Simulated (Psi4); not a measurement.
**C8H20O4W (SMILES CC[O][W]([O]CC)([O]CC)[O]CC) at UB3LYP/def2-SVP (density fitting, core potential, sweep point 3)**

Aim: the vertical ionisation energy of C8H20O4W at UB3LYP/def2-SVP (density fitting, core potential, sweep point 3), from 2 runs. 

Program for the calculation: Psi4 1.11.

4 further runs of the same task are left out: 4 set aside as unsound or not needed.

## 1. The structure to begin with

The species is C8H20O4W (33 atoms), meant as a triplet with charge 0. SMILES: `CC[O][W]([O]CC)([O]CC)[O]CC`. The shape comes from GFN2-xTB, which is rough for such elements, and wasn't checked as a minimum. This is one conformer, not always the lowest.

Some bond lengths: W1–O2 1.788 Å, O2–C3 1.384 Å, C3–C4 1.531 Å, W1–O10 2.042 Å, O10–C11 1.384 Å, C11–C12 1.542 Å, W1–O18 1.779 Å, O18–C19 1.380 Å, C19–C20 1.532 Å, W1–O26 2.000 Å, O26–C27 1.386 Å, C27–C28 1.533 Å, C3–H5 1.105 Å, C3–H6 1.104 Å, C4–H7 1.087 Å, C4–H8 1.094 Å. Some angles: W1–O2–C3 150.5°, O2–W1–O10 89.3°, O2–W1–O18 178.0°, O2–W1–O26 89.0°, O10–W1–O18 90.4°, O10–W1–O26 174.5°, O18–W1–O26 91.5°, O2–C3–C4 108.3°, W1–O10–C11 118.4°, O10–C11–C12 113.0°.

## 2. The energy at UB3LYP/def2-SVP (density fitting, core potential, sweep point 3)

input.inp

```
memory 3300 MB

molecule system {
  0 3
  W     -0.009780    -0.118030    -0.143890
  O     -1.019440     1.357310    -0.119220
  C     -1.252740     2.650280     0.314930
  C     -0.683910     2.791800     1.729200
  H     -2.335940     2.867570     0.304440
  H     -0.748170     3.359100    -0.364600
  H     -0.756460     3.816530     2.085140
  H      0.364000     2.480540     1.698160
  H     -1.231090     2.132270     2.404560
  O      1.643530     1.037730     0.170060
  C      2.542840     1.197860    -0.870060
  C      1.920470     0.920820    -2.253920
  H      3.410750     0.523470    -0.729180
  H      2.927580     2.235180    -0.857940
  H      2.631970     1.146670    -3.048570
  H      1.034890     1.559200    -2.381630
  H      1.628360    -0.142240    -2.330240
  O      0.995210    -1.585760    -0.105940
  C      1.958930    -2.476330     0.321190
  C      2.355760    -2.098990     1.751660
  H      2.838260    -2.418540    -0.344390
  H      1.562340    -3.506570     0.286710
  H      3.159730    -2.730650     2.121020
  H      1.482680    -2.201720     2.399320
  H      2.673320    -1.053940     1.756430
  O     -1.633390    -1.180110    -0.630300
  C     -2.897340    -1.057420    -0.074090
  C     -3.933090    -1.876600    -0.853530
  H     -3.208020     0.008880    -0.075190
  H     -2.885980    -1.407900     0.978070
  H     -4.917920    -1.770110    -0.405310
  H     -3.647930    -2.925440    -0.848110
  H     -3.969440    -1.534850    -1.884780
  units angstrom
  symmetry c1
}

set globals {
  reference uks
  puream true
  scf_type df
  dft_radial_points 35
  dft_spherical_points 110
  maxiter 100
}

energy('b3lyp/def2-SVP')
```

On the command line:

```bash
$ psi4 -i input.inp -o input.out -n 1
```

input.out, shortened:

```text
[...]
    !!!  WARNING: ECP capability is in beta. Please check occupations closely.  !!!
[...]
  Running in c1 symmetry.
[...]
  Nuclear repulsion = 1015.143840471250542
[...]
  Multiplicity = 3
[...]
  Nalpha       = 58
  Nbeta        = 56
[...]
    Number of basis functions: 300
[...]
   @DF-UKS iter   1:  -682.93603781543823   -4.68120e-01   5.92592e-03 ADIIS/DIIS
[...]
   @DF-UKS iter  13:  -684.50048023884494   -2.81551e-07   5.22497e-07 DIIS
[...]
   @S^2 Observed:                2.006981342E+00
[...]
    Orbital Energies [Eh]
    ---------------------
    Alpha Occupied:
       1A    -19.156786     2A    -19.152442     3A    -19.089342
       4A    -19.086775     5A    -10.252475     6A    -10.247876
       7A    -10.219626     8A    -10.211064     9A    -10.186234
      10A    -10.182592    11A    -10.179495    12A    -10.157608
      13A     -3.025795    14A     -1.695977    15A     -1.672934
      16A     -1.665985    17A     -1.031235    18A     -0.999154
      19A     -0.953856    20A     -0.942126    21A     -0.753229
      22A     -0.736331    23A     -0.725526    24A     -0.709718
      25A     -0.645888    26A     -0.609736    27A     -0.591561
      28A     -0.575512    29A     -0.527701    30A     -0.498918
      31A     -0.487630    32A     -0.485751    33A     -0.463108
      34A     -0.457081    35A     -0.450903    36A     -0.446874
[...]
  @DF-UKS Final Energy:  -684.50048023884494
   => Energetics <=
    Nuclear Repulsion Energy =           1015.1438404712505417
    One-Electron Energy =               -2972.5054777457385171
    Two-Electron Energy =                1348.1475723549092436
    DFT Exchange-Correlation Energy =     -75.2864153192663252
    Empirical Dispersion Energy =           0.0000000000000000
    VV10 Nonlocal Energy =                  0.0000000000000000
    Total Energy =                       -684.5004802388450571
[...]
 Multipole Moments:
 ------------------------------------------------------------------------------------
     Multipole            Electronic (a.u.)      Nuclear  (a.u.)        Total (a.u.)
 ------------------------------------------------------------------------------------
 L = 1.  Multiply by 2.5417464519 to convert [e a0] to [Debye]
 Dipole X            :         -0.3445511            0.7890853            0.4445342
 Dipole Y            :         -8.1905860            8.4112757            0.2206897
 Dipole Z            :         -8.9601710            9.2447248            0.2845537
 Magnitude           :                                                    0.5720887
[...]
```

Wall time 39 s (1 thread of Intel Xeon 6975P-C (Granite Rapids), shared host); peak memory 1.8 GiB.

## 3. The doublet cation at the same level

input.dat

```
memory 3300 mb

molecule molecule1 {
  1 2
  W     -0.009780    -0.118030    -0.143890
  O     -1.019440     1.357310    -0.119220
  C     -1.252740     2.650280     0.314930
  C     -0.683910     2.791800     1.729200
  H     -2.335940     2.867570     0.304440
  H     -0.748170     3.359100    -0.364600
  H     -0.756460     3.816530     2.085140
  H      0.364000     2.480540     1.698160
  H     -1.231090     2.132270     2.404560
  O      1.643530     1.037730     0.170060
  C      2.542840     1.197860    -0.870060
  C      1.920470     0.920820    -2.253920
  H      3.410750     0.523470    -0.729180
  H      2.927580     2.235180    -0.857940
  H      2.631970     1.146670    -3.048570
  H      1.034890     1.559200    -2.381630
  H      1.628360    -0.142240    -2.330240
  O      0.995210    -1.585760    -0.105940
  C      1.958930    -2.476330     0.321190
  C      2.355760    -2.098990     1.751660
  H      2.838260    -2.418540    -0.344390
  H      1.562340    -3.506570     0.286710
  H      3.159730    -2.730650     2.121020
  H      1.482680    -2.201720     2.399320
  H      2.673320    -1.053940     1.756430
  O     -1.633390    -1.180110    -0.630300
  C     -2.897340    -1.057420    -0.074090
  C     -3.933090    -1.876600    -0.853530
  H     -3.208020     0.008880    -0.075190
  H     -2.885980    -1.407900     0.978070
  H     -4.917920    -1.770110    -0.405310
  H     -3.647930    -2.925440    -0.848110
  H     -3.969440    -1.534850    -1.884780
  symmetry c1
}

set {
  basis def2-SVP
  reference uks
  puream true
  scf_type df
  dft_radial_points 35
  dft_spherical_points 110
  maxiter 100
}

e, wfn = energy('b3lyp', return_wfn=True)
```

On the command line:

```bash
$ psi4 -n 1 input.dat output.dat
```

output.dat, shortened:

```text
[...]
    !!!  WARNING: ECP capability is in beta. Please check occupations closely.  !!!
[...]
  Running in c1 symmetry.
[...]
  Nuclear repulsion = 1015.143840471250542
[...]
  Multiplicity = 2
[...]
  Nalpha       = 57
  Nbeta        = 56
[...]
    Number of basis functions: 300
[...]
   @DF-UKS iter   1:  -682.49243635290634   -2.45184e-02   6.14293e-03 DIIS/ADIIS
[...]
   @DF-UKS iter  15:  -684.25655660648897   -2.07715e-07   5.28869e-07 DIIS
[...]
   @S^2 Observed:                7.686679378E-01
[...]
  @DF-UKS Final Energy:  -684.25655660648897
   => Energetics <=
    Nuclear Repulsion Energy =           1015.1438404712505417
    One-Electron Energy =               -2953.5636511289744703
    Two-Electron Energy =                1329.1222550845557180
    DFT Exchange-Correlation Energy =     -74.9590010333208028
    Empirical Dispersion Energy =           0.0000000000000000
    VV10 Nonlocal Energy =                  0.0000000000000000
    Total Energy =                       -684.2565566064889708
[...]
 Multipole Moments:
 ------------------------------------------------------------------------------------
     Multipole            Electronic (a.u.)      Nuclear  (a.u.)        Total (a.u.)
 ------------------------------------------------------------------------------------
 L = 1.  Multiply by 2.5417464519 to convert [e a0] to [Debye]
 Dipole X            :         -0.5349311            0.7890853            0.2541542
 Dipole Y            :         -8.2120613            8.4112757            0.1992144
 Dipole Z            :         -8.9980497            9.2447248            0.2466750
 Magnitude           :                                                    0.4063611
[...]
```

Wall time 44 s (1 thread of Intel Xeon 6975P-C (Granite Rapids), shared host); peak memory 1.8 GiB.

## 4. Outcome

At UB3LYP/def2-SVP (density fitting, core potential, sweep point 3):

```
                                            quantity          value
                      triplet C8H20O4W: total energy  -684.50048 Eh
                     triplet C8H20O4W: dipole moment         1.45 D
triplet C8H20O4W: HOMO energy (highest over α and β)       -4.79 eV
 triplet C8H20O4W: LUMO energy (lowest over α and β)       -2.51 eV
                              triplet C8H20O4W: ⟨S²⟩          2.007
                        doublet cation: total energy  -684.25656 Eh
  doublet cation: HOMO energy (highest over α and β)      -11.33 eV
   doublet cation: LUMO energy (lowest over α and β)       -8.43 eV
                                doublet cation: ⟨S²⟩          0.769
  vertical ionisation energy (to the doublet cation)       6.638 eV
```

Removing an electron at fixed nuclei costs 6.64 eV (153 kcal/mol).
